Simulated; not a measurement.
# GeBr5: one candidate of a structure search, part 2 of 3

Aim: relax a trial structure of GeBr5 and see where it ends.

DFT PBE, scalar-relativistic, plane waves, PAW. Earlier steps stand in the parts before.

## (4) Coarse relaxation, continued

The end of the coarse run is made exact in the group found at a tolerance of 0.06 Å and reduced to its primitive cell.

The input, input.yaml:

```yaml
crystal:
  lattice:
    - [8.2295546404, 0.0, 0.0]
    - [0.0, 8.2295546404, 0.0]
    - [0.0, 0.0, 3.3852710899]
  atoms:
    - { symbol: Ge, position: [0.5, 0.5, 0.5] }
    - { symbol: Br, position: [0.0, 0.3534016684, 0.5] }
    - { symbol: Br, position: [0.0, 0.6465983316, 0.5] }
    - { symbol: Br, position: [0.6465983316, 0.0, 0.5] }
    - { symbol: Br, position: [0.3534016684, 0.0, 0.5] }
    - { symbol: Br, position: [0.0, 0.0, 0.5] }
basis:
  ecutwfc: 420
kpoints:
  mp_grid: { grid: [2, 2, 6] }
hamiltonian:
  xc: pbe
scf:
  occupations: { method: gaussian, width: 0.1 }
  lower_state_search: "off"
output:
  forces: true
  stress: true
  eigenvalues: true
relax:
  adjacent_minimum: "off"
  f_tol: 0.04
  max_steps: 70
  cell: { stress_tol: 0.4 }
```

The run is started by

```sh
$ dft run input.yaml --threads 1 --pin off --max-ram 2560MiB --backend cpu --events-out ev --progress --plain --runs-dir out
```

The program printed:

```text
Warning: RAYON_NUM_THREADS=1 ignored (pool sized by the plan → 1); use --threads N
Engine: dft, x86_64-unknown-linux-gnu
Pseudopotentials: kind: paw
Pseudopotential: Ge, paw, valence charge 14, recommended cutoff 420 eV (normal), Ge.paw
Pseudopotential: Br, paw, valence charge 7, recommended cutoff 420 eV (normal), Br.paw
Functional definition: PBE
  parameter kappa = 0.804
  parameter beta = 0.06672455060314922
  exchange = pbe_x(kappa = kappa, mu = beta*pi^2/3)
  correlation = pbe_c(beta = beta)
Crystal: 6 atoms, lattice volume = 229.269 Å³
Basis set: ecut = 420 eV, 4483 PW (Γ), exchange–correlation on 120×120×48 points (8 copies of the dense FFT grid, shifted against one another)
Bands: 31, of which v1, the nominal top of the filled ones, is band 25 counted from 1 (24 counted from 0)
Symmetry: 16 space group operations
Space group: P4/mmm (ITA 123), of the structure as read, at distance tolerance 6.1e-5 Å
k-points: 12 of 24
Non-local potential: Ge, projectors of the file, l = 0: 2, l = 1: 2, l = 2: 3, l = 3: 1
Non-local potential: Br, projectors of the file, l = 0: 2, l = 1: 2, l = 2: 2
PAW form: soft (Blöchl's): semilocal exchange-correlation on the pseudo side does not see the compensation charge
PAW one-centre angular grid: Ge, 590 points (default); XC on 64 Gauss nodes
PAW one-centre angular grid: Br, 110 points (default); XC on 64 Gauss nodes
Initial density: superposition of atomic densities (neutral atoms: chi_scale 0, normalization atom), corrected by the library's trained network
Initial wavefunctions: pseudopotential atomic-orbital guess
Functional: x = pbe(κ = 0.804, μ = 0.2195149727645171), c = pbe(β = 0.06672455060314922)
SCF iter   1: F=—  HF=-18208.132820 eV  |F-HF|=—  |Δ(HF+E_count)|=         —  Δρ=8.16e-3  dr2=7.21e-1  ethr=1.77e-3  ⟨swp⟩=7.1  Hψ=1808  notcnv=0
preconditioner: auto → LDOS  [metal: Δε(μ)=0.094 eV  Ē_g=7.580 eV  σ=0.100 eV  W_gap=0.43  n_scr=30 (ndim 8)  ℏωp=14.5 eV  f_vac=0.091  D(μ)=3.37/eV (n_scr^D=12)  β→1.0]
SCF iter   2: F=—  HF=-18209.399200 eV  |F-HF|=—  |Δ(HF+E_count)|=    1.27e0  Δρ=4.58e-2  dr2=2.80e1  ethr=1.47e-3  ⟨swp⟩=3.2  Hψ=761  notcnv=0  defer=15  recentre
SCF iter   3: F=—  HF=-18208.079794 eV  |F-HF|=—  |Δ(HF+E_count)|=    1.32e0  Δρ=5.78e-3  dr2=4.34e-1  ethr=1.47e-3  ⟨swp⟩=2.8  Hψ=749  notcnv=0  defer=3
SCF iter   4: F=—  HF=-18208.035864 eV  |F-HF|=—  |Δ(HF+E_count)|=   4.39e-2  Δρ=3.59e-3  dr2=1.84e-1  ethr=8.86e-4  ⟨swp⟩=1.2  Hψ=464  notcnv=0  defer=3
SCF iter   5: F=—  HF=-18208.019963 eV  |F-HF|=—  |Δ(HF+E_count)|=   1.59e-2  Δρ=1.90e-3  dr2=6.19e-2  ethr=3.76e-4  ⟨swp⟩=1.0  Hψ=368  notcnv=0  defer=3
SCF iter   6: F=—  HF=-18208.018488 eV  |F-HF|=—  |Δ(HF+E_count)|=   1.47e-3  Δρ=1.66e-3  dr2=4.54e-2  ethr=1.26e-4  ⟨swp⟩=1.0  Hψ=358  notcnv=0  defer=3
SCF iter   7: F=—  HF=-18208.020961 eV  |F-HF|=—  |Δ(HF+E_count)|=   2.47e-3  Δρ=2.05e-3  dr2=6.55e-2  ethr=9.26e-5  ⟨swp⟩=1.0  Hψ=358  notcnv=0  defer=3
SCF iter   8: F=—  HF=-18208.025597 eV  |F-HF|=—  |Δ(HF+E_count)|=   4.64e-3  Δρ=2.62e-3  dr2=1.07e-1  ethr=9.26e-5  ⟨swp⟩=1.0  Hψ=358  notcnv=0  defer=3
SCF iter   9: F=—  HF=-18208.021345 eV  |F-HF|=—  |Δ(HF+E_count)|=   4.25e-3  Δρ=2.10e-3  dr2=6.86e-2  ethr=9.26e-5  ⟨swp⟩=1.0  Hψ=358  notcnv=0  defer=3
SCF iter  10: F=—  HF=-18208.015730 eV  |F-HF|=—  |Δ(HF+E_count)|=   5.62e-3  Δρ=1.29e-3  dr2=7.74e-3  ethr=9.26e-5  ⟨swp⟩=1.0  Hψ=397  notcnv=0  defer=7
SCF iter  11: F=—  HF=-18208.014262 eV  |F-HF|=—  |Δ(HF+E_count)|=   1.47e-3  Δρ=2.47e-4  dr2=6.45e-4  ethr=1.58e-5  ⟨swp⟩=2.6  Hψ=591  notcnv=0  defer=10
SCF iter  12: F=—  HF=-18208.014243 eV  |F-HF|=—  |Δ(HF+E_count)|=   1.87e-5  Δρ=6.95e-5  dr2=2.02e-5  ethr=1.32e-6  ⟨swp⟩=1.0  Hψ=368  notcnv=0  defer=10
SCF iter  13: F=—  HF=-18208.014166 eV  |F-HF|=—  |Δ(HF+E_count)|=   7.66e-5  Δρ=2.62e-5  dr2=3.58e-6  ethr=4.12e-8  ⟨swp⟩=2.0  Hψ=531  notcnv=0  defer=10
SCF iter  14: F=—  HF=-18208.014168 eV  |F-HF|=—  |Δ(HF+E_count)|=   1.69e-6  Δρ=7.42e-6  dr2=1.87e-7  ethr=7.31e-9  ⟨swp⟩=2.0  Hψ=529  notcnv=0  defer=10
SCF iter  15: F=—  HF=-18208.014168 eV  |F-HF|=—  |Δ(HF+E_count)|=   1.42e-7  Δρ=5.34e-6  dr2=1.81e-7  ethr=2.04e-10  ⟨swp⟩=9.8  Hψ=1709  notcnv=0
SCF iter  16: F=-18208.014168 eV  HF=-18208.014168 eV  |F-HF|=1.65e-8  |Δ(HF+E_count)|=   1.79e-8  Δρ=1.61e-6  dr2=2.58e-8  ethr=2.04e-10  ⟨swp⟩=2.8  Hψ=1387  notcnv=0
SCF 1 converged in 16 iterations: F = -18208.014168 eV  dr2 = 2.58e-8
relax step   1: F+E_penalty+E_count = -18208.01416799 eV  Δ(F+E_penalty+E_count) = +0.000e0 eV  max|allowed force component| = 6.059e-1 eV/Å  Δτ_max = 0.0000 Å  P = +0.564 GPa  Ω = 229.269 Å³  (16 SCF iters, dr2 threshold 1.00e-7 eV, accepted)
Crystal: 6 atoms, lattice volume = 240.936 Å³
Basis set: ecut = 420 eV, 4707 PW (Γ), exchange–correlation on 120×120×48 points (8 copies of the dense FFT grid, shifted against one another)
Initial density: handed on by an earlier stage of this run
Initial wavefunctions: those handed on with the density
iter 1 solved again at ethr=1.17e-3 eV; its pass at ethr=3.10e-3 eV (dr2=5.75e-1 eV) is discarded
SCF iter   1: F=—  HF=-18208.160676 eV  |F-HF|=—  |Δ(HF+E_count)|=         —  Δρ=6.41e-3  dr2=5.76e-1  ethr=1.17e-3  ⟨swp⟩=1.0  Hψ=1889  notcnv=0
preconditioner: auto → LDOS  [insulator: Δε(μ)=0.150 eV  Ē_g=7.567 eV  σ=0.100 eV  W_gap=0.56  n_scr=30 (ndim 8)  ℏωp=14.2 eV  f_vac=0.125  D(μ)=2.11/eV (n_scr^D=8)  ε∞_Penn≈4.5  β→1.0]
SCF iter   2: F=—  HF=-18208.475631 eV  |F-HF|=—  |Δ(HF+E_count)|=   3.15e-1  Δρ=2.47e-2  dr2=8.92e0  ethr=1.17e-3  ⟨swp⟩=2.5  Hψ=701  notcnv=0  defer=5  recentre
SCF iter   3: F=—  HF=-18208.125128 eV  |F-HF|=—  |Δ(HF+E_count)|=   3.51e-1  Δρ=4.77e-3  dr2=3.67e-1  ethr=1.17e-3  ⟨swp⟩=2.1  Hψ=650  notcnv=0  defer=16
SCF iter   4: F=—  HF=-18208.089702 eV  |F-HF|=—  |Δ(HF+E_count)|=   3.54e-2  Δρ=1.09e-3  dr2=7.76e-3  ethr=7.49e-4  ⟨swp⟩=1.0  Hψ=430  notcnv=0  defer=13
SCF iter   5: F=—  HF=-18208.088671 eV  |F-HF|=—  |Δ(HF+E_count)|=   1.03e-3  Δρ=3.98e-4  dr2=5.23e-4  ethr=1.58e-5  ⟨swp⟩=1.3  Hψ=405  notcnv=0  defer=13
SCF iter   6: F=—  HF=-18208.088805 eV  |F-HF|=—  |Δ(HF+E_count)|=   1.34e-4  Δρ=3.06e-4  dr2=6.06e-4  ethr=1.07e-6  ⟨swp⟩=2.3  Hψ=589  notcnv=0  defer=13
SCF iter   7: F=—  HF=-18208.088691 eV  |F-HF|=—  |Δ(HF+E_count)|=   1.14e-4  Δρ=6.59e-5  dr2=2.80e-5  ethr=1.07e-6  ⟨swp⟩=2.0  Hψ=411  notcnv=0  defer=13
SCF iter   8: F=—  HF=-18208.088694 eV  |F-HF|=—  |Δ(HF+E_count)|=   3.24e-6  Δρ=2.23e-5  dr2=2.60e-6  ethr=5.72e-8  ⟨swp⟩=2.0  Hψ=612  notcnv=0  defer=13
SCF iter   9: F=-18208.088693 eV  HF=-18208.088694 eV  |F-HF|=4.48e-7  |Δ(HF+E_count)|=   1.67e-7  Δρ=8.34e-6  dr2=5.57e-7  ethr=1.22e-9  ⟨swp⟩=11.2  Hψ=1795  notcnv=0
SCF 2 converged in 9 iterations: F = -18208.088693 eV  dr2 = 5.57e-7
relax step   2: F+E_penalty+E_count = -18208.08869333 eV  Δ(F+E_penalty+E_count) = -7.453e-2 eV  max|allowed force component| = 1.272e-1 eV/Å  Δτ_max = 0.0440 Å  P = +0.309 GPa  Ω = 240.936 Å³  energy of the carried Pulay correction = -6.870e-4 eV  (9 SCF iters, dr2 threshold 6.00e-7 eV, accepted)
Crystal: 6 atoms, lattice volume = 243.561 Å³
Basis set: ecut = 420 eV, 4731 PW (Γ), exchange–correlation on 120×120×48 points (8 copies of the dense FFT grid, shifted against one another)
iter 1 solved again at ethr=7.44e-5 eV; its pass at ethr=3.10e-3 eV (dr2=3.65e-2 eV) is discarded
SCF iter   1: F=—  HF=-18208.095024 eV  |F-HF|=—  |Δ(HF+E_count)|=         —  Δρ=1.58e-3  dr2=3.70e-2  ethr=7.44e-5  ⟨swp⟩=2.0  Hψ=1505  notcnv=0
preconditioner: auto → LDOS  [metal: Δε(μ)=0.037 eV  Ē_g=7.418 eV  σ=0.100 eV  W_gap=0.20  n_scr=30 (ndim 8)  ℏωp=14.1 eV  f_vac=0.129  D(μ)=5.08/eV (n_scr^D=22)  β→1.0]
SCF iter   2: F=—  HF=-18208.092114 eV  |F-HF|=—  |Δ(HF+E_count)|=   2.91e-3  Δρ=3.21e-4  dr2=6.98e-4  ethr=7.44e-5  ⟨swp⟩=1.0  Hψ=372  notcnv=0
SCF iter   3: F=—  HF=-18208.092176 eV  |F-HF|=—  |Δ(HF+E_count)|=   6.19e-5  Δρ=2.74e-4  dr2=6.09e-4  ethr=1.42e-6  ⟨swp⟩=2.0  Hψ=653  notcnv=0
SCF iter   4: F=—  HF=-18208.092084 eV  |F-HF|=—  |Δ(HF+E_count)|=   9.20e-5  Δρ=5.72e-5  dr2=1.89e-5  ethr=1.24e-6  ⟨swp⟩=2.7  Hψ=669  notcnv=0
SCF iter   5: F=—  HF=-18208.092064 eV  |F-HF|=—  |Δ(HF+E_count)|=   2.06e-5  Δρ=3.23e-5  dr2=5.13e-6  ethr=3.86e-8  ⟨swp⟩=2.0  Hψ=549  notcnv=0
SCF iter   6: F=-18208.092063 eV  HF=-18208.092063 eV  |F-HF|=1.54e-7  |Δ(HF+E_count)|=   7.85e-7  Δρ=7.52e-6  dr2=1.91e-7  ethr=1.22e-9  ⟨swp⟩=5.2  Hψ=1810  notcnv=0
SCF 3 converged in 6 iterations: F = -18208.092063 eV  dr2 = 1.91e-7
relax step   3: F+E_penalty+E_count = -18208.09206296 eV  Δ(F+E_penalty+E_count) = -3.370e-3 eV  max|allowed force component| = 3.410e-3 eV/Å  Δτ_max = 0.0018 Å  P = +0.055 GPa  Ω = 243.561 Å³  energy of the carried Pulay correction = -8.370e-4 eV  (6 SCF iters, dr2 threshold 6.00e-7 eV, accepted)
Initial wavefunctions: pseudopotential atomic-orbital guess (no wavefunctions were taken with the density)
iter 1 solved again at ethr=4.92e-7 eV; its pass at ethr=3.10e-3 eV (dr2=2.41e-4 eV) is discarded
SCF iter   1: F=—  HF=-18208.058883 eV  |F-HF|=—  |Δ(HF+E_count)|=         —  Δρ=4.93e-4  dr2=1.37e-4  ethr=4.92e-7  ⟨swp⟩=3.7  Hψ=2810  notcnv=0
preconditioner: auto → LDOS  [metal: Δε(μ)=0.025 eV  Ē_g=7.390 eV  σ=0.100 eV  W_gap=0.14  n_scr=30 (ndim 8)  ℏωp=14.1 eV  f_vac=0.129  D(μ)=5.92/eV (n_scr^D=30)  β→1.0]
SCF iter   2: F=—  HF=-18208.092838 eV  |F-HF|=—  |Δ(HF+E_count)|=   3.40e-2  Δρ=8.30e-5  dr2=8.45e-5  ethr=2.80e-7  ⟨swp⟩=2.0  Hψ=633  notcnv=0
SCF iter   3: F=—  HF=-18208.092703 eV  |F-HF|=—  |Δ(HF+E_count)|=   1.35e-4  Δρ=4.49e-5  dr2=1.80e-5  ethr=1.72e-7  ⟨swp⟩=1.0  Hψ=372  notcnv=0
SCF iter   4: F=—  HF=-18208.092831 eV  |F-HF|=—  |Δ(HF+E_count)|=   1.28e-4  Δρ=1.02e-5  dr2=1.03e-6  ethr=3.67e-8  ⟨swp⟩=1.6  Hψ=389  notcnv=0
SCF iter   5: F=—  HF=-18208.092809 eV  |F-HF|=—  |Δ(HF+E_count)|=   2.21e-5  Δρ=3.30e-6  dr2=4.63e-8  ethr=2.10e-9  ⟨swp⟩=2.7  Hψ=655  notcnv=0
SCF iter   6: F=—  HF=-18208.092810 eV  |F-HF|=—  |Δ(HF+E_count)|=   9.46e-7  Δρ=1.58e-6  dr2=2.51e-8  ethr=9.45e-11  ⟨swp⟩=2.0  Hψ=552  notcnv=0
SCF iter   7: F=—  HF=-18208.092810 eV  |F-HF|=—  |Δ(HF+E_count)|=   2.82e-8  Δρ=8.28e-7  dr2=7.48e-9  ethr=5.12e-11  ⟨swp⟩=1.0  Hψ=372  notcnv=0
SCF iter   8: F=-18208.092810 eV  HF=-18208.092810 eV  |F-HF|=4.22e-10  |Δ(HF+E_count)|=   1.71e-9  Δρ=1.58e-7  dr2=1.58e-10  ethr=7.84e-12  ⟨swp⟩=4.7  Hψ=1250  notcnv=0
SCF 4 converged in 8 iterations: F = -18208.092810 eV  dr2 = 1.58e-10
relax step   4: F+E_penalty+E_count = -18208.09281023 eV  Δ(F+E_penalty+E_count) = -7.473e-4 eV  max|allowed force component| = 3.165e-3 eV/Å  Δτ_max = 0.0000 Å  P = +0.054 GPa  Ω = 243.561 Å³  stress off target by 6.01e-2 GPa  SCF on the basis re-selected at this cell (its energy is not comparable with the rows above)  (8 SCF iters)
basis re-selected at this cell: Δ(F+E_penalty+E_count) = -7.473e-4 eV, ΔP = -0.002 GPa vs the last step (what re-selecting the basis moved, of the pressure what is left beyond the Pulay correction that the steps carried, after the strain that the cell walked since its last selection, with what the two solves' SCF thresholds leave and, on support functions, any second-order correction that the steps lacked; it is no measure of the basis error at this ecutwfc). This SCF's stress stands 6.01e-2 GPa from its target on what of the cell is left free (relax.cell.stress_tol is 4.00e-1 GPa) and its largest allowed force component is 3.16e-3 eV/Å (relax.f_tol is 4.00e-2 eV/Å): within both
SCF converged after 8 iterations
Free energy (F): -18208.092810 eV
Harris-Foulkes:  -18208.092810 eV  (|F-HF|=4.22e-10)
Internal energy: -18208.063008 eV  (E = F + TS)
E sigma→0 (E₀):  -18208.077909 eV
Entropy (-TS):   -0.029802 eV (-4.967 meV/atom)
Fermi energy:    1.431332 eV
--- Per-component energies (eV) ---
  E_band       = -413.821375
  E_kinetic    = 764.379463
  E_local      = -4331.675142  (includes V_loc(G=0)·N_el)
  E_nonlocal   = 763.795118
  E_hartree    = 1659.223006
  E_xc         = -1386.871272
  E_vxc        = -567.719131  (∫ρ·V_xc dr)
  E_paw        = -13248.440628  (= ΣΔE_a)
  E_vpaw       = -361.047716  (= ΣTr[D̂ρ^β])
  E_aug_tail   = 0.000285  (compensation charges beyond the density's cutoff)
  E_ewald      = -2428.473839
  E_smearing   = -0.029802  (= −TS)
  E_closure    = 0.000000  (closes the sum)
  Σ components = -18208.092810   (vs F -18208.092810, Δ=0.00e0)
--- Forces (eV/Å), atoms counted from 1 ---
  atom   1  Ge     0.00000000     0.00000000     0.00000000
  atom   2  Br     0.00000000    -0.00316480     0.00000000
  atom   3  Br    -0.00000000     0.00316480     0.00000000
  atom   4  Br     0.00316480     0.00000000     0.00000000
  atom   5  Br    -0.00316480     0.00000000     0.00000000
  atom   6  Br    -0.00000000     0.00000000     0.00000000
  max |Σ_I F_I| component: 1.11e-16 eV/Å
--- Stress (GPa, compression-positive) ---
        0.060078       0.000000       0.000000
        0.000000       0.060078       0.000000
        0.000000       0.000000       0.040594
  P = ⅓ Tr σ = 0.0536 GPa (0.536 kbar)
--- Band table (eV; the first three rows and the last of 12) ---
  k-point 0: bands = ["-24.3884", "-24.3883", "-24.1903", "-24.1903", "-24.1349", "-14.8054", "-14.7108", "-12.3924", "-12.3587", "-12.3587", "-6.8426", "-3.5698", "-3.5651", "-2.1558", "-2.1558", "-1.1218", "-1.1218", "-0.4961", "-0.3016", "-0.1945", "0.2102", "1.4205", "1.4205", "1.5139", "1.5139", "1.5246", "3.8636", "3.8636", "5.0774", "5.8853", "7.3160"]
  k-point 1: bands = ["-24.3883", "-24.3881", "-24.1917", "-24.1917", "-24.1303", "-14.7263", "-14.6337", "-12.3081", "-12.2785", "-12.2785", "-6.6212", "-3.4952", "-3.4875", "-2.0316", "-2.0316", "-1.1341", "-1.0180", "-1.0180", "-0.9835", "-0.3786", "0.2959", "0.7152", "0.7152", "0.7498", "1.7259", "1.7259", "3.3007", "3.9184", "3.9184", "6.4431", "7.8614"]
  k-point 2: bands = ["-24.3881", "-24.3879", "-24.1943", "-24.1943", "-24.1211", "-14.5596", "-14.4714", "-12.1295", "-12.1092", "-12.1092", "-6.0810", "-3.3384", "-3.3228", "-2.4127", "-2.2132", "-1.7607", "-1.7607", "-0.7977", "-0.7977", "-0.4715", "-0.4258", "-0.4258", "-0.1234", "0.4771", "1.0496", "2.2447", "2.2447", "4.0315", "4.0315", "7.4957", "7.7105"]
  k-point 11: bands = ["-24.3879", "-24.3878", "-24.1957", "-24.1957", "-24.1165", "-14.4073", "-14.4073", "-12.6375", "-11.9628", "-11.4173", "-5.7445", "-3.8186", "-3.8186", "-2.7906", "-2.7906", "-1.7224", "-1.6092", "-1.3214", "-0.8134", "-0.3038", "0.0550", "0.1672", "0.1672", "0.9933", "0.9933", "2.4392", "2.4392", "2.5143", "2.5552", "7.5234", "7.6684"]
--- Relaxed structure (3 steps of the walk, 3 accepted, 1 SCFs on fresh bases) ---
  F+E_penalty+E_count = -18208.09281023 eV   max|allowed force component| = 3.165e-3 eV/Å   (the final SCF, on the basis selected at the relaxed cell)
  cell:  # Å, volume = 243.5613 Å³
    - [8.375802025821514, 0.0, 0.0]
    - [0.0, 8.375802025821516, 0.0]
    - [0.0, 0.0, 3.471806708179316]
  atoms:
    - { symbol: Ge, position: [0.5, 0.5, 0.5] }
    - { symbol: Br, position: [-5.533287429777321e-19, 0.3585307106394117, 0.5] }
    - { symbol: Br, position: [-5.533287429777323e-19, 0.6414692893605882, 0.5] }
    - { symbol: Br, position: [0.6414692893605882, 1.3174493880422203e-20, 0.5] }
    - { symbol: Br, position: [0.3585307106394118, 1.3174493880422108e-20, 0.5] }
    - { symbol: Br, position: [-5.533287429777345e-19, 1.317449388042239e-20, 0.5] }
```

It took 12 s on 1 thread of AMD EPYC 9R45 (Zen 5), shared host; peak memory 0.5 GiB.

Relaxation path:

```
step  energy from step 1 (eV/cell)  largest force component (eV/Å)  pressure (GPa)  volume (Å³)
   1                        0.0000                          0.6059            0.56       229.27
   2                       -0.0745                          0.1272            0.31       240.94
   3                       -0.0779                          0.0034            0.06       243.56
   4                       -0.0786                          0.0032            0.05       243.56
```

Step 1 is the start. Step 4 repeats the geometry before it on a plane-wave basis chosen anew for that cell, so its energy need not be comparable with the rows above.

|  | before | after | change |
| --- | --- | --- | --- |
| a (Å) | 8.230 | 8.376 | +1.8 % |
| b (Å) | 8.230 | 8.376 | +1.8 % |
| c (Å) | 3.385 | 3.472 | +2.6 % |
| volume (Å³/atom) | 38.21 | 40.59 | +6.2 % |
| shortest distance (Å) | 2.413 | 2.370 | -1.8 % |
| space group (0.01 Å) | P4/mmm | P4/mmm | same |

The run keeps the 16 symmetry operations of the start, so it could not have lowered the symmetry.

[end of part 2 of 3]
